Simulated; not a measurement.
# CH3ClGeNSb, SMILES N#[C][SbH][GeH2][Cl]: a single point in a Gaussian basis

Computed with the DFT code, driven from Python.

The cells in order, each with its output:

In [1]:
```python
import dft as az
```

In [2]:
```python
geometry_ang = [
    ("N", (-2.8448, -0.5608, 0.7143)),
    ("C", (-1.8017, -0.3661, 1.0418)),
    ("Sb", (0.169, -0.0825, 1.647)),
    ("Ge", (1.1263, -0.2427, -0.7913)),
    ("Cl", (-0.1538, 1.009, -2.0772)),
    ("H", (0.0573, 1.6819, 1.5359)),
    ("H", (0.9704, -1.7202, -1.2662)),
    ("H", (2.5694, 0.2242, -0.8601)),
]
ch3clgensb = az.Crystal.molecule()
for symbol, xyz in geometry_ang:
    ch3clgensb = ch3clgensb.atom(symbol, xyz)
```

In [3]:
```python
calculation = (
    ch3clgensb.calculation()
    .basis(gaussian="def2-TZVP")
    .correlation("mp2")
)
print(calculation.to_yaml())
rep = calculation.session().plan(threads=1).execute().report
```
```text
crystal:
  periodic: [false, false, false]
  atoms:
    - { symbol: "N", position_ang: [-2.8448, -0.5608, 0.7143] }
    - { symbol: C, position_ang: [-1.8017, -0.3661, 1.0418] }
    - { symbol: Sb, position_ang: [0.169, -0.0825, 1.647] }
    - { symbol: Ge, position_ang: [1.1263, -0.2427, -0.7913] }
    - { symbol: Cl, position_ang: [-0.1538, 1.009, -2.0772] }
    - { symbol: H, position_ang: [0.0573, 1.6819, 1.5359] }
    - { symbol: H, position_ang: [0.9704, -1.7202, -1.2662] }
    - { symbol: H, position_ang: [2.5694, 0.2242, -0.8601] }
basis:
  gaussian:
    orbitals: def2-TZVP
correlation:
  method: mp2
```

In [4]:
```python
print("reference energy %16.6f eV" % rep["reference_energy_ev"])
print("total energy     %16.6f eV" % rep["free_energy_ev"])
print("occupied orbitals outside the frozen core (up, down):", rep["n_occupied"], " frozen:", rep["n_frozen"], " virtual:", rep["n_virtual"])
```
```text
reference energy    -78049.727413 eV
total energy        -78079.741788 eV
occupied orbitals outside the frozen core (up, down): [24, 24]  frozen: 20  virtual: [171, 171]
```

In [5]:
```python
print("correlation energy", round(rep["free_energy_ev"] - rep["reference_energy_ev"], 5), "eV")
cluster = rep["correlation"].get("coupled_cluster")
if cluster:
    print("cycles", cluster["cycles"], " T1 diagnostic", round(cluster["t1_diagnostic"], 4), " largest double", round(cluster["largest_double"], 4))
```
```text
correlation energy -30.01438 eV
```

Notes:
- Total energies depend on the basis set; only differences at equal settings carry meaning.
- The geometry is a force-field or estimated start, not a minimum of this method, and the basis set is short of its limit.
- def2 sets replace the cores of elements past krypton by effective core potentials.
- Inner cores stay frozen; a filled d shell under the valence of the heavier atoms is correlated with it.
- The whole script took 12 s on 1 thread of Intel(R) Xeon(R) Platinum 8488C (Sapphire Rapids), with other jobs on the host, peak memory 0.6 GiB.

(Lines on the test bed's own set-up are left out of the output.)
